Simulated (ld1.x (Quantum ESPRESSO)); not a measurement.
# A TM potential for F, from input to tests

Task: generate the file, and judge it by its errors in other configurations, its logarithmic derivatives, its ghosts and its cutoff.

The numbers are computed with ld1.x (Quantum ESPRESSO) 7.5 (PBEsol, scalar-relativistic, spin-unpolarised reference atom).

## 1. Starting point

Typed settings, in words:

| Item | Value |
| --- | --- |
| element | fluorine (F, Z = 9) |
| type | norm-conserving Troullier–Martins (Kleinman–Bylander form) |
| frozen core | [He] |
| valence charge | 7 |
| reference configuration | 2s1.5 2p5.5 |
| partial waves | 2s (bound): rc 0.65 bohr; 2p (bound): rc 1.80 bohr; 3d channel at 0.05 Ry: rc 1.45 bohr |
| local potential | all-electron potential smoothed inside 0.50 bohr (lloc = -1) |
| core correction | Bessel-smoothed model core inside 0.30 bohr |

## 2. The generation run

The input, F.in:

```
 &input
   title='F', zed=9., rel=1, dft='PBESOL', iswitch=3,
   config='[He] 2s1.5 2p5.5 3d-2',
   nld=3, rlderiv=1.95, eminld=-4.0, emaxld=5.0, deld=0.02
 /
 &inputp
   pseudotype=2, tm=.true., lloc=-1, rcloc=0.50,
   nlcc=.true., new_core_ps=.true., rcore=0.30,
   file_pseudopw='F.UPF', file_wfcaegen='ae.wfc', file_wfcncgen='nc.wfc', file_beta='beta', file_chi='chi'
 /
3
2S  1  0   1.50   0.00  0.65  0.65  0.0
2P  2  1   5.50   0.00  1.80  1.80  0.0
3D  3  2  -2.00   0.05  1.45  1.45  0.0
 &test
   configts(1)='2s1.5 2p5.5'
 /
```

Run with:

```bash
ld1.x < F.in > F.out
```

The output, F.out (without the banner and most projector matrices):

```text
     Program LD1 v.7.5
     --------------------------- All-electron run ----------------------------

     F
     scalar relativistic calculation

     atomic number is  9.00
     dft =PBESOL   lsd =0 sic =0 latt =0  beta=0.20 tr2=1.0E-14
     Exchange-correlation= PBESOL
                           (   1   4  10   8   0   0   0)
     mesh =1105 r(mesh) =  99.76081 a.u. xmin = -7.00 dx = 0.01250
     1 Ry =  13.60569312 eV, c = 137.03599908

     n l     nl                  e(Ry)          e(Ha)          e(eV)
     1 0     1S 1( 2.00)       -48.6168       -24.3084      -661.4658
     2 0     2S 1( 1.50)        -2.2025        -1.1012       -29.9663
     2 1     2P 1( 5.50)        -0.8284        -0.4142       -11.2703

     final scf error:  5.1E-15 reached in  22 iterations

     Etot =    -198.209650 Ry,     -99.104825 Ha,   -2696.779667 eV

     Ekin =     197.963415 Ry,      98.981708 Ha,    2693.429480 eV
     Encl =    -475.484838 Ry,    -237.742419 Ha,   -6469.300787 eV
     Eh   =      99.044135 Ry,      49.522068 Ha,    1347.564108 eV
     Exc  =     -19.732362 Ry,      -9.866181 Ha,    -268.472468 eV

     normalization and overlap integrals

     s(1S/1S) =  1.000000  <r> =   0.1766  <r2> =    0.0421  r(max) =   0.1139
     s(2S/2S) =  1.000000  <r> =   1.0054  <r2> =    1.2324  r(max) =   0.7617
     s(2P/2P) =  1.000000  <r> =   1.1023  <r2> =    1.6257  r(max) =   0.7066

     ------------------------ End of All-electron run ------------------------

     --------------------- Generating NC pseudopotential ---------------------

      Generating local potential from pseudized AE potential:
      Matching radius rcloc =   0.5000

      Local pseudo, rcloc= 0.498 Estimated cut-off energy=    95.35 Ry

      Computing core charge for nlcc:

       r > 0.30 : true rho core
      Core charge pseudized with two Bessel functions
      Integrated core pseudo-charge :   1.36

      Wfc   2S  rcut= 0.656  Using Troullier-Martins method

      Wfc   2P  rcut= 1.782  Using Troullier-Martins method

      Wfc   3D  rcut= 1.459  Using Troullier-Martins method

     ------------------- End of pseudopotential generation -------------------

     [... the all-electron block is printed once more ...]


     Computing logarithmic derivative in   1.95726
     Computing logarithmic derivative in   1.95726
     Computing the partial wave expansion
     R is outside the sphere for l=    0 j= 0.00
     R is outside the sphere for l=    1 j= 0.00
     R is outside the sphere for l=    2 j= 0.00

     ---------------------- Testing the pseudopotential ----------------------

     F
     scalar relativistic calculation

     atomic number is  9.00   valence charge is  7.00
     dft =PBESOL   lsd =0 sic =0 latt =0  beta=0.20 tr2=1.0E-14
     mesh =1105 r(mesh) =  99.76081 xmin = -7.00 dx = 0.01250

     n l     nl             e AE (Ry)        e PS (Ry)    De AE-PS (Ry)
     1 0     2S   1( 1.50)       -2.20248       -2.20254        0.00006
     2 1     2P   1( 5.50)       -0.82835       -0.82836        0.00000

     eps = 6.0E-15  iter =  6

     Etot =    -198.209650 Ry,     -99.104825 Ha,   -2696.779667 eV
     Etotps =   -50.836583 Ry,     -25.418291 Ha,    -691.666946 eV

     Ekin =      31.159302 Ry,      15.579651 Ha,     423.943901 eV
     Encl =    -108.765135 Ry,     -54.382567 Ha,   -1479.825043 eV
     Ehrt =      40.608654 Ry,      20.304327 Ha,     552.508890 eV
     Ecxc =     -13.710830 Ry,      -6.855415 Ha,    -186.545340 eV
     (Ecc =      -4.896671 Ry,      -2.448335 Ha,     -66.622597 eV)
     Epseu=      -0.128575 Ry,      -0.064288 Ha,      -1.749354 eV

     ---------------------- End of pseudopotential test ----------------------
```

Wall time 0.84 s (1 thread, shared host). (Generation and the later configuration tests together.)

All-electron and pseudo partial waves u(r) = r·R(r), from the program's wave files:

```
r (bohr)   2p AE   2p PS
   0.090  0.1170  0.0346
   0.180  0.3266  0.1332
   0.270  0.5261  0.2811
   0.360  0.6836  0.4565
   0.450  0.7946  0.6338
   0.540  0.8634  0.7891
   0.630  0.8978  0.9045
   0.720  0.9057  0.9715
   0.810  0.8944  0.9912
   0.900  0.8699  0.9719
   0.990  0.8365  0.9260
   1.080  0.7976  0.8657
   1.170  0.7557  0.8010
   1.260  0.7124  0.7385
   1.350  0.6689  0.6816
   1.440  0.6262  0.6310
   1.530  0.5847  0.5859
   1.620  0.5448  0.5450
   1.710  0.5068  0.5068
   1.800  0.4708  0.4708
   1.890  0.4368  0.4368
   1.980  0.4049  0.4049
   2.070  0.3750  0.3750
   2.160  0.3471  0.3471
   2.250  0.3211  0.3211
   2.340  0.2968  0.2968
```

## 3. Transferability test

The input, F.test.in:

```
 &input
   title='F', zed=9., rel=1, dft='PBESOL', iswitch=2,
   config='[He] 2s1.5 2p5.5 3d-2'
 /
 &test
   file_pseudo='F.UPF', nconf=8,
   configts(1)='2s1.5 2p5.5',
   configts(2)='2s2 2p5',
   configts(3)='2s2 2p4',
   configts(4)='2s2 2p3',
   configts(5)='2s1 2p6',
   configts(6)='2s2 2p5.3',
   configts(7)='2s2 2p4.5',
   configts(8)='2s2 2p1'
 /
```

Run with:

```bash
ld1.x < F.test.in > F.test.out
```

F.test.out, the pseudopotential blocks, each with the warnings that came before it:

```text
     ---------------------- Testing the pseudopotential ----------------------

     F
     scalar relativistic calculation

     atomic number is  9.00   valence charge is  7.00
     dft =PBESOL   lsd =0 sic =0 latt =0  beta=0.20 tr2=1.0E-14
     mesh =1105 r(mesh) =  99.76081 xmin = -7.00 dx = 0.01250

     n l     nl             e AE (Ry)        e PS (Ry)    De AE-PS (Ry)
     1 0     2S   1( 1.50)       -2.20248       -2.20254        0.00006
     2 1     2P   1( 5.50)       -0.82835       -0.82836        0.00000

     eps = 7.9E-17  iter =  6

     Etot =    -198.209650 Ry,     -99.104825 Ha,   -2696.779667 eV
     Etotps =   -50.836583 Ry,     -25.418291 Ha,    -691.666946 eV

     Ekin =      31.159303 Ry,      15.579651 Ha,     423.943908 eV
     Encl =    -108.765135 Ry,     -54.382568 Ha,   -1479.825054 eV
     Ehrt =      40.608655 Ry,      20.304327 Ha,     552.508896 eV
     Ecxc =     -13.710830 Ry,      -6.855415 Ha,    -186.545341 eV
     (Ecc =      -4.896671 Ry,      -2.448335 Ha,     -66.622597 eV)
     Epseu=      -0.128575 Ry,      -0.064288 Ha,      -1.749355 eV

     ---------------------- End of pseudopotential test ----------------------

     ---------------------- Testing the pseudopotential ----------------------

     F
     [...]
     n l     nl             e AE (Ry)        e PS (Ry)    De AE-PS (Ry)
     1 0     2S   1( 2.00)       -2.18441       -2.17964       -0.00477
     2 1     2P   1( 5.00)       -0.81228       -0.80777       -0.00451

     eps = 8.7E-16  iter =  9

     Etot =    -198.896219 Ry,     -99.448109 Ha,   -2706.120914 eV
     Etotps =   -51.523101 Ry,     -25.761551 Ha,    -701.007507 eV
     dEtot_ae =      -0.686569 Ry
     dEtot_ps =      -0.686519 Ry,   Delta E=      -0.000050 Ry

     [...]
     ---------------------- End of pseudopotential test ----------------------

     ---------------------- Testing the pseudopotential ----------------------

     F
     [...]
     n l     nl             e AE (Ry)        e PS (Ry)    De AE-PS (Ry)
     1 0     2S   1( 2.00)       -3.46782       -3.46164       -0.00618  !
     2 1     2P   1( 4.00)       -2.07413       -2.05167       -0.02246  !

     eps = 2.7E-16  iter =  9

     Etot =    -197.476466 Ry,     -98.738233 Ha,   -2686.804198 eV
     Etotps =   -50.114667 Ry,     -25.057333 Ha,    -681.844780 eV
     dEtot_ae =       0.733183 Ry
     dEtot_ps =       0.721916 Ry,   Delta E=       0.011267 Ry

     [...]
     ---------------------- End of pseudopotential test ----------------------

     ---------------------- Testing the pseudopotential ----------------------

     F
     [...]
     n l     nl             e AE (Ry)        e PS (Ry)    De AE-PS (Ry)
     1 0     2S   1( 2.00)       -4.97983       -4.95511       -0.02472  !
     2 1     2P   1( 3.00)       -3.59242       -3.51564       -0.07677  !

     eps = 6.5E-15  iter =  8

     Etot =    -194.663071 Ry,     -97.331535 Ha,   -2648.526005 eV
     Etotps =   -47.346765 Ry,     -23.673383 Ha,    -644.185560 eV
     dEtot_ae =       3.546579 Ry
     dEtot_ps =       3.489818 Ry,   Delta E=       0.056761 Ry

     [...]
     ---------------------- End of pseudopotential test ----------------------

     ---------------------- Testing the pseudopotential ----------------------

     F
     [...]
     n l     nl             e AE (Ry)        e PS (Ry)    De AE-PS (Ry)
     1 0     2S   1( 1.00)       -2.22012       -2.22465        0.00453
     2 1     2P   1( 6.00)       -0.84401       -0.84825        0.00424

     eps = 1.9E-15  iter =  9

     Etot =    -197.522087 Ry,     -98.761043 Ha,   -2687.424895 eV
     Etotps =   -50.148934 Ry,     -25.074467 Ha,    -682.311009 eV
     dEtot_ae =       0.687563 Ry
     dEtot_ps =       0.687649 Ry,   Delta E=      -0.000086 Ry

     [...]
     ---------------------- End of pseudopotential test ----------------------

     ---------------------- Testing the pseudopotential ----------------------

     F
     [...]
     n l     nl             e AE (Ry)        e PS (Ry)    De AE-PS (Ry)
     1 0     2S   1( 2.00)       -1.85443       -1.84908       -0.00535  !
     2 1     2P   1( 5.30)       -0.49277       -0.48996       -0.00282

     eps = 9.6E-15  iter =  7

     Etot =    -199.091187 Ry,     -99.545594 Ha,   -2708.773594 eV
     Etotps =   -51.717013 Ry,     -25.858507 Ha,    -703.645814 eV
     dEtot_ae =      -0.881537 Ry
     dEtot_ps =      -0.880431 Ry,   Delta E=      -0.001107 Ry

     [...]
     ---------------------- End of pseudopotential test ----------------------

     ---------------------- Testing the pseudopotential ----------------------

     F
     [...]
     n l     nl             e AE (Ry)        e PS (Ry)    De AE-PS (Ry)
     1 0     2S   1( 2.00)       -2.79410       -2.78978       -0.00432
     2 1     2P   1( 4.50)       -1.40819       -1.39781       -0.01038  !

     eps = 7.0E-17  iter =  9

     Etot =    -198.344238 Ry,     -99.172119 Ha,   -2698.610838 eV
     Etotps =   -50.974603 Ry,     -25.487301 Ha,    -693.544803 eV
     dEtot_ae =      -0.134589 Ry
     dEtot_ps =      -0.138020 Ry,   Delta E=       0.003431 Ry

     [...]
     ---------------------- End of pseudopotential test ----------------------

     Warning: n=2, l=1 expected 0 nodes, found 1
     ---------------------- Testing the pseudopotential ----------------------

     F
     [...]
     n l     nl             e AE (Ry)        e PS (Ry)    De AE-PS (Ry)
     1 0     2S   1( 2.00)       -8.55411       -8.38453       -0.16958  !
     2 1     2P   1( 1.00)       -7.27887       -6.90310       -0.37577  !

     eps = 8.6E-15  iter =  8

     Etot =    -183.926283 Ry,     -91.963141 Ha,   -2502.444558 eV
     Etotps =   -37.012547 Ry,     -18.506273 Ha,    -503.581352 eV
     dEtot_ae =      14.283367 Ry
     dEtot_ps =      13.824036 Ry,   Delta E=       0.459331 Ry

     [...]
     ---------------------- End of pseudopotential test ----------------------
```

The tests as a table, with energies relative to 2s1.5 2p5.5. A star marks tests that logged a warning.

```csv
valence configuration,charge,ΔE all-electron (eV),error AE − PS (meV)
2s2 2p5,0,-9.341,-0.7
2s2 2p4,+1,9.975,+153
2s2 2p3,+2,48.254,+772
2s1 2p6,0,9.355,-1.2
2s2 2p5.3,-0.3,-11.994,-15
2s2 2p4.5,+0.5,-1.831,+47
2s2 2p1 *,+4,194.335,+6250
```

## 4. Does it scatter like the atom?

Taken from the files of the generation run. The phase is arctan(r·u′/u) with u = r·R, unwrapped, with energies in Ry. A pole is an energy at which the radial function vanishes at the test radius. The pseudo phase is shifted by a multiple of π to meet the all-electron one at the reference energy. Levels narrower than the energy grid can be missing from the poles. The last column is the largest difference on the grid between −1 and +1 Ry.

```tsv
channel	radius (bohr)	reference (Ry)	poles AE	poles PS	window around the reference with phases within 0.05 rad (Ry)	largest difference near zero (rad)
s	1.96	-2.20	-1.85	-1.85	the whole range	0.002
p	1.96	-0.83	-0.38	-0.37	below 1.8	0.013
d	1.96	0.05	none	none	the whole range	0.000
```

Phases (rad) along the scan:

```
E (Ry)    p AE    p PS    d AE    d PS
 -4.00   1.304   1.305   1.347   1.347
 -3.52   1.283   1.283   1.337   1.337
 -3.04   1.254   1.255   1.325   1.325
 -2.56   1.212   1.213   1.310   1.310
 -2.08   1.141   1.143   1.293   1.293
 -1.60   0.979   0.982   1.273   1.273
 -1.12   0.201   0.205   1.248   1.248
 -0.64  -1.368  -1.367   1.216   1.216
 -0.16  -1.661  -1.657   1.174   1.174
  0.32  -1.781  -1.774   1.115   1.115
  0.80  -1.873  -1.860   1.029   1.029
  1.28  -1.971  -1.947   0.890   0.890
  1.76  -2.105  -2.059   0.642   0.643
  2.24  -2.323  -2.227   0.174   0.175
  2.72  -2.731  -2.515  -0.477  -0.476
  3.20  -3.382  -3.017  -0.949  -0.948
  3.68  -3.933  -3.624  -1.201  -1.200
  4.16  -4.231  -4.038  -1.343  -1.343
  4.64  -4.393  -4.266  -1.435  -1.434
```

## 5. Plane-wave convergence, by spherical Bessel functions

This step uses the generator's waves and projectors in a separate script. Basis: spherical Bessel functions vanishing at 20 bohr, q² up to the cutoff; potential fixed at the reference.

All-electron valence levels (Ry): 2s -2.2025, 2p -0.8284. The lowest levels of each channel (Ry) by cutoff; the last column sums, over occupied levels, occupation times the distance from the level at 400 Ry. A positive value at high cutoff is not a bound level.

```
cutoff (Ry)     s #1     p #1    d #1    f #1  Σ f·Δε (mRy)
          8  -1.9198  -0.0253  0.0807  0.1213        4840.9
         21  -2.0013  -0.5053  0.0807  0.1213        2078.4
         50  -2.1293  -0.8270  0.0807  0.1213         117.1
         90  -2.1943  -0.8282  0.0807  0.1213          12.8
        100  -2.1971  -0.8283  0.0807  0.1213           8.4
        180  -2.1999  -0.8284  0.0807  0.1213           3.9
        260  -2.2022  -0.8284  0.0807  0.1213           0.4
        350  -2.2024  -0.8284  0.0807  0.1213           0.0
        400  -2.2025  -0.8284  0.0807  0.1213           0.0
```

The sum stays within 10 mRy from 100 Ry and within 1 mRy from 260 Ry. The sum leaves out empty levels, which can need more. Ghost test: no level below the all-electron spectrum of its channel (s, p, d, f tested).

## 6. Outcome

```
                                                quantity                                                value
               cutoffs for 10 and 1 mRy, occupied levels                                    100 Ry and 260 Ry
                                            bound ghosts                                           none found
                            largest test error (AE − PS)  +6250 meV, for 2s2 2p1 (this test logged a warning)
largest phase difference near zero energy, channels read                                            0.013 rad
```

What this shows: The worst unpolarised test, 2s2 2p1, is off by 6250 meV on 194.3 eV; by total energies transferability rates as poor. That test lies far up in energy; among those under 40 eV, nearer to bonding, the largest error is 153 meV. The potential is hard: the looser tolerance needs 100 Ry. The tighter tolerance needs 260 Ry, and converged work needs a cutoff nearer that. The slowest occupied level is 2s: taken alone it needs 230 Ry to come within 1 mRy, against 55 Ry for 2p. The Bessel-basis test finds no level below the valence levels. Near zero energy the phases of the channels with partial waves agree within 0.013 rad.
